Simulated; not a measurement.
**Mg16Si8O32 slab, Mg16Si8CO33 slab: relaxing the atoms and single point**

Aim: for Mg16Si8O32 slab, Mg16Si8CO33 slab, 5 runs in a chain (relaxing the atoms and single point).

Computed with an electronic-structure code (DFT PBE+D3(BJ), scalar-relativistic, plane waves, PAW, and further levels as typed in the inputs, unless a step's input says otherwise).

### 1 The starting structure

The structure is monoclinic, space group P2_1/m (No. 11). Conventional cell: a = 4.756 Å, b = 5.980 Å, c = 21.544 Å, α = 90.00°, β = 90.00°, γ = 90.00°. Around Mg (site symmetry -1) lie 6 O at 2.07 to 2.13 Å and 2 Si at 2.70 Å. Mg (site symmetry m) has 3 O at 2.05 to 2.07 Å as nearest neighbours. Around Si (site symmetry m) lie 4 O at 1.61 to 1.66 Å. O (site symmetry m) is surrounded by 1 Si at 1.61 Å and 2 Mg at 2.09 Å. O (site symmetry m) has 1 Si at 1.66 Å and 3 Mg at 2.05 to 2.07 Å as nearest neighbours. O (site symmetry 1) is surrounded by 1 Si at 1.64 Å and 2 Mg at 2.07 to 2.13 Å.

Structure file:

```cif
data_structure
_symmetry_space_group_name_H-M 'P 1'
_symmetry_Int_Tables_number 1
_cell_length_a 9.5120
_cell_length_b 11.9600
_cell_length_c 21.5442
_cell_angle_alpha 90.000
_cell_angle_beta 90.000
_cell_angle_gamma 90.000
_cell_volume 2450.94
loop_
_atom_site_label
_atom_site_type_symbol
_atom_site_fract_x
_atom_site_fract_y
_atom_site_fract_z
_atom_site_occupancy
Mg1 Mg 0.00000 0.00000 0.50000 1
Mg2 Mg 0.00000 0.25000 0.50000 1
Mg3 Mg 0.24575 0.37500 0.60546 1
Mg4 Mg 0.25425 0.12500 0.39454 1
Si1 Si 0.21325 0.12500 0.54453 1
Si2 Si 0.28675 0.37500 0.45547 1
O1 O 0.38295 0.12500 0.54340 1
O2 O 0.11705 0.37500 0.45660 1
O3 O 0.36080 0.37500 0.52506 1
O4 O 0.13920 0.12500 0.47494 1
O5 O 0.13875 0.01655 0.57727 1
O6 O 0.36125 0.26655 0.42273 1
O7 O 0.36125 0.48345 0.42273 1
O8 O 0.13875 0.23345 0.57727 1
Mg5 Mg 0.00000 0.50000 0.50000 1
Mg6 Mg 0.00000 0.75000 0.50000 1
Mg7 Mg 0.24575 0.87500 0.60546 1
Mg8 Mg 0.25425 0.62500 0.39454 1
Si3 Si 0.21325 0.62500 0.54453 1
Si4 Si 0.28675 0.87500 0.45547 1
O9 O 0.38295 0.62500 0.54340 1
O10 O 0.11705 0.87500 0.45660 1
O11 O 0.36080 0.87500 0.52506 1
O12 O 0.13920 0.62500 0.47494 1
O13 O 0.13875 0.51655 0.57727 1
O14 O 0.36125 0.76655 0.42273 1
O15 O 0.36125 0.98345 0.42273 1
O16 O 0.13875 0.73345 0.57727 1
Mg9 Mg 0.50000 0.00000 0.50000 1
Mg10 Mg 0.50000 0.25000 0.50000 1
Mg11 Mg 0.74575 0.37500 0.60546 1
Mg12 Mg 0.75425 0.12500 0.39454 1
Si5 Si 0.71325 0.12500 0.54453 1
Si6 Si 0.78675 0.37500 0.45547 1
O17 O 0.88295 0.12500 0.54340 1
O18 O 0.61705 0.37500 0.45660 1
O19 O 0.86080 0.37500 0.52506 1
O20 O 0.63920 0.12500 0.47494 1
O21 O 0.63875 0.01655 0.57727 1
O22 O 0.86125 0.26655 0.42273 1
O23 O 0.86125 0.48345 0.42273 1
O24 O 0.63875 0.23345 0.57727 1
Mg13 Mg 0.50000 0.50000 0.50000 1
Mg14 Mg 0.50000 0.75000 0.50000 1
Mg15 Mg 0.74575 0.87500 0.60546 1
Mg16 Mg 0.75425 0.62500 0.39454 1
Si7 Si 0.71325 0.62500 0.54453 1
Si8 Si 0.78675 0.87500 0.45547 1
O25 O 0.88295 0.62500 0.54340 1
O26 O 0.61705 0.87500 0.45660 1
O27 O 0.86080 0.87500 0.52506 1
O28 O 0.63920 0.62500 0.47494 1
O29 O 0.63875 0.51655 0.57727 1
O30 O 0.86125 0.76655 0.42273 1
O31 O 0.86125 0.98345 0.42273 1
O32 O 0.63875 0.73345 0.57727 1
```

### 2 Relaxing the atoms: Mg16Si8O32 slab, no spin

Input file input.yaml:

```yaml
crystal:
  lattice:
    - [9.512, 0.0, 0.0]
    - [0.0, 11.96, 0.0]
    - [0.0, 0.0, 21.5441564]
  atoms:
    - { symbol: Mg, position: [0.0, 0.0, 0.5] }
    - { symbol: Mg, position: [0.0, 0.25, 0.5] }
    - { symbol: Mg, position: [0.24575, 0.375, 0.6054614605] }
    - { symbol: Mg, position: [0.25425, 0.125, 0.3945385395] }
    - { symbol: Si, position: [0.21325, 0.125, 0.5445344892] }
    - { symbol: Si, position: [0.28675, 0.375, 0.4554655108] }
    - { symbol: O, position: [0.38295, 0.125, 0.5433974384] }
    - { symbol: O, position: [0.11705, 0.375, 0.4566025616] }
    - { symbol: O, position: [0.3608, 0.375, 0.5250624944] }
    - { symbol: O, position: [0.1392, 0.125, 0.4749375056] }
    - { symbol: O, position: [0.13875, 0.01655, 0.5772720764] }
    - { symbol: O, position: [0.36125, 0.26655, 0.4227279236] }
    - { symbol: O, position: [0.36125, 0.48345, 0.4227279236] }
    - { symbol: O, position: [0.13875, 0.23345, 0.5772720764] }
    - { symbol: Mg, position: [0.0, 0.5, 0.5] }
    - { symbol: Mg, position: [0.0, 0.75, 0.5] }
    - { symbol: Mg, position: [0.24575, 0.875, 0.6054614605] }
    - { symbol: Mg, position: [0.25425, 0.625, 0.3945385395] }
    - { symbol: Si, position: [0.21325, 0.625, 0.5445344892] }
    - { symbol: Si, position: [0.28675, 0.875, 0.4554655108] }
    - { symbol: O, position: [0.38295, 0.625, 0.5433974384] }
    - { symbol: O, position: [0.11705, 0.875, 0.4566025616] }
    - { symbol: O, position: [0.3608, 0.875, 0.5250624944] }
    - { symbol: O, position: [0.1392, 0.625, 0.4749375056] }
    - { symbol: O, position: [0.13875, 0.51655, 0.5772720764] }
    - { symbol: O, position: [0.36125, 0.76655, 0.4227279236] }
    - { symbol: O, position: [0.36125, 0.98345, 0.4227279236] }
    - { symbol: O, position: [0.13875, 0.73345, 0.5772720764] }
    - { symbol: Mg, position: [0.5, 0.0, 0.5] }
    - { symbol: Mg, position: [0.5, 0.25, 0.5] }
    - { symbol: Mg, position: [0.74575, 0.375, 0.6054614605] }
    - { symbol: Mg, position: [0.75425, 0.125, 0.3945385395] }
    - { symbol: Si, position: [0.71325, 0.125, 0.5445344892] }
    - { symbol: Si, position: [0.78675, 0.375, 0.4554655108] }
    - { symbol: O, position: [0.88295, 0.125, 0.5433974384] }
    - { symbol: O, position: [0.61705, 0.375, 0.4566025616] }
    - { symbol: O, position: [0.8608, 0.375, 0.5250624944] }
    - { symbol: O, position: [0.6392, 0.125, 0.4749375056] }
    - { symbol: O, position: [0.63875, 0.01655, 0.5772720764] }
    - { symbol: O, position: [0.86125, 0.26655, 0.4227279236] }
    - { symbol: O, position: [0.86125, 0.48345, 0.4227279236] }
    - { symbol: O, position: [0.63875, 0.23345, 0.5772720764] }
    - { symbol: Mg, position: [0.5, 0.5, 0.5] }
    - { symbol: Mg, position: [0.5, 0.75, 0.5] }
    - { symbol: Mg, position: [0.74575, 0.875, 0.6054614605] }
    - { symbol: Mg, position: [0.75425, 0.625, 0.3945385395] }
    - { symbol: Si, position: [0.71325, 0.625, 0.5445344892] }
    - { symbol: Si, position: [0.78675, 0.875, 0.4554655108] }
    - { symbol: O, position: [0.88295, 0.625, 0.5433974384] }
    - { symbol: O, position: [0.61705, 0.875, 0.4566025616] }
    - { symbol: O, position: [0.8608, 0.875, 0.5250624944] }
    - { symbol: O, position: [0.6392, 0.625, 0.4749375056] }
    - { symbol: O, position: [0.63875, 0.51655, 0.5772720764] }
    - { symbol: O, position: [0.86125, 0.76655, 0.4227279236] }
    - { symbol: O, position: [0.86125, 0.98345, 0.4227279236] }
    - { symbol: O, position: [0.63875, 0.73345, 0.5772720764] }
scf:
  occupations: { method: gaussian, width: 0.02 }
output:
  forces: true
  write_density: true
  write_potential: true
  elf: true
  volumetric_format: npy
hamiltonian:
  xc: pbe
  dispersion: d3bj
kpoints:
  mp_grid: { grid: [2, 2, 1] }
efield:
  axis: 3
  dipole_correction: true
relax:
  f_tol: 0.015
  max_steps: 80
  constraints: [{ sites: [3, 11, 12, 17, 25, 26, 31, 39, 40, 45, 53, 54] }]
```

Launch:

```console
dft run input.yaml --threads 8 --pin off --max-ram 12288MiB --backend cpu --events-out ev --progress --plain --runs-dir out
```

Output:

```text
Warning: RAYON_NUM_THREADS=8 ignored (pool sized by the plan → 8); use --threads N
Engine: dft, aarch64-unknown-linux-gnu
Pseudopotentials: kind: paw
Pseudopotential: Mg, paw, valence charge 10, recommended cutoff 420 eV (normal), Mg.paw
Pseudopotential: Si, paw, valence charge 4, recommended cutoff 420 eV (normal), Si.paw
Pseudopotential: O, paw, valence charge 6, recommended cutoff 420 eV (normal), O.paw
Functional definition: PBE
  parameter kappa = 0.804
  parameter beta = 0.06672455060314922
  exchange = pbe_x(kappa = kappa, mu = beta*pi^2/3)
  correlation = pbe_c(beta = beta)
Crystal: 56 atoms, lattice volume = 2450.939 Å³
Basis set: ecut = 420 eV, 47793 PW (Γ), exchange–correlation on 128×160×300 points (8 copies of the dense FFT grid, shifted against one another)
Bands: 248, of which v1, the nominal top of the filled ones, is band 192 counted from 1 (191 counted from 0)
Symmetry: 8 space group operations
k-points: 4
Non-local potential: Mg, projectors of the file, l = 0: 3, l = 1: 2, l = 2: 1
Non-local potential: Si, projectors of the file, l = 0: 2, l = 1: 2, l = 2: 2
Non-local potential: O, projectors of the file, l = 0: 2, l = 1: 2, l = 2: 1
PAW form: soft (Blöchl's): semilocal exchange-correlation on the pseudo side does not see the compensation charge
PAW one-centre angular grid: Mg, 110 points (default); XC on 64 Gauss nodes
PAW one-centre angular grid: Si, 110 points (default); XC on 64 Gauss nodes
PAW one-centre angular grid: O, 110 points (default); XC on 64 Gauss nodes
Initial density: superposition of atomic densities (neutral atoms: chi_scale 0, normalization atom), corrected by the library's trained network
Initial wavefunctions: pseudopotential atomic-orbital guess
Functional: x = pbe(κ = 0.804, μ = 0.2195149727645171), c = pbe(β = 0.06672455060314922)
SCF iter   1: F=—  HF=-54088.990704 eV  |F-HF|=—  |Δ(HF+E_count)|=         —  Δρ=1.35e-3  dr2=9.07e-2  ethr=1.77e-3  p=0.000 e·Å  D=6.68e-14 V/Å  ΔV_dip=-0.00 eV  dr2_dipole=1.65e-11  V_vac-E_F(+/−)=3.01/3.01 eV  ⟨swp⟩=6.0  Hψ=3956  notcnv=0  defer=131
efield: sawtooth ramp at fractional position 0.9500 (placed from the atoms, in the widest stretch of the axis that holds none; the zero of the levels goes with the place), width 0.1000; the density the first Hamiltonian is built on has a dipole p = 0.000 e·Å; the dipole correction subtracts the counter field D = 6.68e-14 V/Å, which shifts the + side's vacuum level by -0.00 eV against the − side's; the planar-averaged density in the ramp window peaks in size at 9.9e-6 e/Å³
preconditioner: auto → Resta (q_TF=auto, 2.003 Å⁻¹)  ε∞=2.1  [insulator: Δε(μ)=1.636 eV  Ē_g=11.615 eV  σ=0.020 eV  W_gap=1.00  n_scr=320 (ndim 8)  ℏωp=12.0 eV  f_vac=0.704  D(μ)=0.00/eV (n_scr^D=0)  ε∞_Penn≈2.1  vacuum switching on, ρ_ref=9.8e-3 e/Å³]
SCF iter   2: F=—  HF=-54089.002768 eV  |F-HF|=—  |Δ(HF+E_count)|=   1.21e-2  Δρ=8.80e-4  dr2=1.62e-2  ethr=2.36e-5  p=0.000 e·Å  D=2.24e-7 V/Å  ΔV_dip=-0.00 eV  dr2_dipole=1.01e-12  V_vac-E_F(+/−)=2.87/2.87 eV  ⟨swp⟩=3.0  Hψ=1753  notcnv=0  defer=192
SCF iter   3: F=—  HF=-54089.009595 eV  |F-HF|=—  |Δ(HF+E_count)|=   6.83e-3  Δρ=3.24e-4  dr2=3.25e-3  ethr=4.21e-6  p=0.000 e·Å  D=9.56e-8 V/Å  ΔV_dip=-0.00 eV  dr2_dipole=4.77e-12  V_vac-E_F(+/−)=2.81/2.81 eV  ⟨swp⟩=2.0  Hψ=1344  notcnv=0  defer=192
SCF iter   4: F=—  HF=-54089.012052 eV  |F-HF|=—  |Δ(HF+E_count)|=   2.46e-3  Δρ=9.85e-5  dr2=2.28e-4  ethr=8.46e-7  p=-0.000 e·Å  D=-2.30e-7 V/Å  ΔV_dip=0.00 eV  dr2_dipole=7.99e-12  V_vac-E_F(+/−)=2.76/2.76 eV  ⟨swp⟩=2.0  Hψ=1216  notcnv=0  defer=192
SCF iter   5: F=—  HF=-54089.012219 eV  |F-HF|=—  |Δ(HF+E_count)|=   1.67e-4  Δρ=8.92e-5  dr2=1.61e-4  ethr=5.94e-8  p=0.000 e·Å  D=3.01e-7 V/Å  ΔV_dip=-0.00 eV  dr2_dipole=1.30e-11  V_vac-E_F(+/−)=2.75/2.75 eV  ⟨swp⟩=2.0  Hψ=1356  notcnv=0  defer=192
[... 95 lines left out ...]
  atom  56  O      0.00024691    -0.00213121    -0.00138306
  max |Σ_I F_I| component: 1.02e-4 eV/Å
--- Band table (eV) ---
[... 4 lines left out ...]
--- Relaxed structure (9 steps of the walk, 9 accepted, 0 SCFs on fresh bases) ---
  F+E_penalty+E_count = -54093.35012479 eV   max|allowed force component| = 7.671e-3 eV/Å
  atoms:
    - { symbol: Mg, position: [-0.0016131677889039328, 0.0023753214750821144, 0.4988948473029512] }
    - { symbol: Mg, position: [-0.0016131677889039328, 0.24762467852491787, 0.4988948473029512] }
    - { symbol: Mg, position: [0.22156240735416327, 0.375, 0.581624009737631] }
    - { symbol: Mg, position: [0.25425, 0.125, 0.3945385395] }
    - { symbol: Si, position: [0.2098122459589285, 0.125, 0.5434356449923259] }
    - { symbol: Si, position: [0.28974703539267843, 0.375, 0.4541280604676929] }
    - { symbol: O, position: [0.37721220041545445, 0.125, 0.5361428419256111] }
    - { symbol: O, position: [0.12291036152138482, 0.375, 0.46384409992830283] }
    - { symbol: O, position: [0.37238600934358557, 0.375, 0.5240485736471957] }
    - { symbol: O, position: [0.13225767216130122, 0.125, 0.470160100792985] }
    - { symbol: O, position: [0.13829119162532966, 0.015322363682183598, 0.5756710060615713] }
    - { symbol: O, position: [0.36125, 0.26655, 0.42272792360000006] }
    - { symbol: O, position: [0.36125, 0.48345000000000005, 0.42272792360000006] }
    - { symbol: O, position: [0.13829119162532966, 0.23467763631781638, 0.5756710060615713] }
    - { symbol: Mg, position: [-0.0016131677889039328, 0.5023753214750822, 0.4988948473029512] }
    - { symbol: Mg, position: [-0.0016131677889039328, 0.747624678524918, 0.4988948473029512] }
    - { symbol: Mg, position: [0.22156240735416327, 0.875, 0.581624009737631] }
    - { symbol: Mg, position: [0.25425, 0.625, 0.3945385395] }
    - { symbol: Si, position: [0.2098122459589285, 0.625, 0.5434356449923259] }
    - { symbol: Si, position: [0.28974703539267843, 0.875, 0.4541280604676929] }
    - { symbol: O, position: [0.37721220041545445, 0.625, 0.5361428419256111] }
    - { symbol: O, position: [0.12291036152138482, 0.875, 0.46384409992830283] }
    - { symbol: O, position: [0.37238600934358557, 0.875, 0.5240485736471957] }
    - { symbol: O, position: [0.13225767216130122, 0.625, 0.470160100792985] }
    - { symbol: O, position: [0.13829119162532966, 0.5153223636821836, 0.5756710060615713] }
    - { symbol: O, position: [0.36125, 0.76655, 0.42272792360000006] }
    - { symbol: O, position: [0.36125, 0.9834500000000002, 0.42272792360000006] }
    - { symbol: O, position: [0.13829119162532966, 0.7346776363178167, 0.5756710060615713] }
    - { symbol: Mg, position: [0.49838683221109603, 0.002375321475082114, 0.4988948473029512] }
    - { symbol: Mg, position: [0.49838683221109603, 0.24762467852491787, 0.4988948473029512] }
    - { symbol: Mg, position: [0.7215624073541632, 0.375, 0.581624009737631] }
    - { symbol: Mg, position: [0.75425, 0.125, 0.3945385395] }
    - { symbol: Si, position: [0.7098122459589287, 0.125, 0.5434356449923259] }
    - { symbol: Si, position: [0.7897470353926783, 0.375, 0.4541280604676929] }
    - { symbol: O, position: [0.8772122004154541, 0.125, 0.5361428419256111] }
    - { symbol: O, position: [0.6229103615213848, 0.375, 0.46384409992830283] }
    - { symbol: O, position: [0.8723860093435856, 0.375, 0.5240485736471957] }
    - { symbol: O, position: [0.6322576721613012, 0.125, 0.470160100792985] }
    - { symbol: O, position: [0.6382911916253294, 0.015322363682183602, 0.5756710060615713] }
    - { symbol: O, position: [0.86125, 0.26655, 0.42272792360000006] }
    - { symbol: O, position: [0.86125, 0.48345000000000005, 0.42272792360000006] }
    - { symbol: O, position: [0.6382911916253294, 0.23467763631781638, 0.5756710060615713] }
    - { symbol: Mg, position: [0.49838683221109603, 0.5023753214750822, 0.4988948473029512] }
    - { symbol: Mg, position: [0.49838683221109603, 0.747624678524918, 0.4988948473029512] }
    - { symbol: Mg, position: [0.7215624073541632, 0.875, 0.581624009737631] }
    - { symbol: Mg, position: [0.75425, 0.625, 0.3945385395] }
    - { symbol: Si, position: [0.7098122459589287, 0.625, 0.5434356449923259] }
    - { symbol: Si, position: [0.7897470353926783, 0.875, 0.4541280604676929] }
    - { symbol: O, position: [0.8772122004154541, 0.625, 0.5361428419256111] }
    - { symbol: O, position: [0.6229103615213848, 0.875, 0.46384409992830283] }
    - { symbol: O, position: [0.8723860093435856, 0.875, 0.5240485736471957] }
    - { symbol: O, position: [0.6322576721613012, 0.625, 0.470160100792985] }
    - { symbol: O, position: [0.6382911916253294, 0.5153223636821836, 0.5756710060615713] }
    - { symbol: O, position: [0.86125, 0.76655, 0.42272792360000006] }
    - { symbol: O, position: [0.86125, 0.9834500000000002, 0.42272792360000006] }
    - { symbol: O, position: [0.6382911916253294, 0.7346776363178167, 0.5756710060615713] }
```

Run time: 5.6 min. Hardware: 8 threads of Arm Neoverse N1, shared host; peak memory 9.9 GiB.

Step by step:

| step | E - E(step 1) (eV/cell) | largest force component (eV/Å) |
| --- | --- | --- |
| 1 | 0.0000 | 3.3774 |
| 2 | -2.6851 | 1.8202 |
| 3 | -4.0597 | 0.5720 |
| 4 | -4.2640 | 0.2587 |
| 5 | -4.3164 | 0.1590 |
| 6 | -4.3249 | 0.1370 |
| 7 | -4.3375 | 0.0320 |
| 8 | -4.3379 | 0.0163 |
| 9 | -4.3379 | 0.0077 |

Step 1 is the start.

The cell repeats along c, and a dipole correction in the vacuum removes the field between the copies.

Atoms 4, 12, 13, 18, 26, 27, 32, 40, 41, 46, 54, 55 (counted from 1; the input counts from 0) are held at their places.

Density in a lattice plane of the grid's cell (edges 9.51 and 21.54 Å, at 0.125 of the third edge), which holds Mg and Si and O.

Values in e/Å³, 12 rows by 6 columns:
```
0.00 0.00 0.00 0.00 0.00 0.00
0.00 0.00 0.00 0.00 0.00 0.00
0.00 0.00 0.00 0.00 0.00 0.00
0.00 0.00 0.00 0.00 0.00 0.00
0.04 0.30 0.23 0.04 0.30 0.23
0.14 1.43 0.54 0.14 1.43 0.54
0.02 0.23 0.13 0.02 0.23 0.13
0.00 0.01 0.01 0.00 0.01 0.01
0.00 0.00 0.00 0.00 0.00 0.00
0.00 0.00 0.00 0.00 0.00 0.00
0.00 0.00 0.00 0.00 0.00 0.00
0.00 0.00 0.00 0.00 0.00 0.00
```
Columns run along the first of these edges and rows up along the second, over one cell in 6 and 12 even steps from the bottom left corner. Atoms in the plane (fractional): Mg at (0.25, 0.39), Si at (0.21, 0.54), O at (0.38, 0.54), O at (0.13, 0.47), Mg at (0.75, 0.39), Si at (0.71, 0.54), O at (0.88, 0.54), O at (0.63, 0.47).

ELF in the same plane.

Ten even steps from ' ' (0.00) to '@' (0.81):
```
                    
                    
                    
                    
                    
                    
                    
    ....==    ....==
::..::@@@@::..::@@@@
  @@@@++@@  @@@@++@@
::@@@@    ::@@@@    
  --====    --====  
                    
                    
                    
                    
                    
                    
                    
                    
```
Columns run along the first of these edges and rows up along the second, over one cell in 10 and 20 even steps from the bottom left corner. Atoms in the plane (fractional): Mg at (0.25, 0.39), Si at (0.21, 0.54), O at (0.38, 0.54), O at (0.13, 0.47), Mg at (0.75, 0.39), Si at (0.71, 0.54), O at (0.88, 0.54), O at (0.63, 0.47).

Both are smooth fields of the valence electrons: close to the nuclei they are not physical.

Outside the cores ELF peaks at 0.86 in the shell around O, 0.6 Å from O; 0.86 beside O, off the lines to its neighbours, 0.7 Å from O; 0.85 on the O–Si line, 0.7 Å from O.

(Part 1 of 3 ends here.)
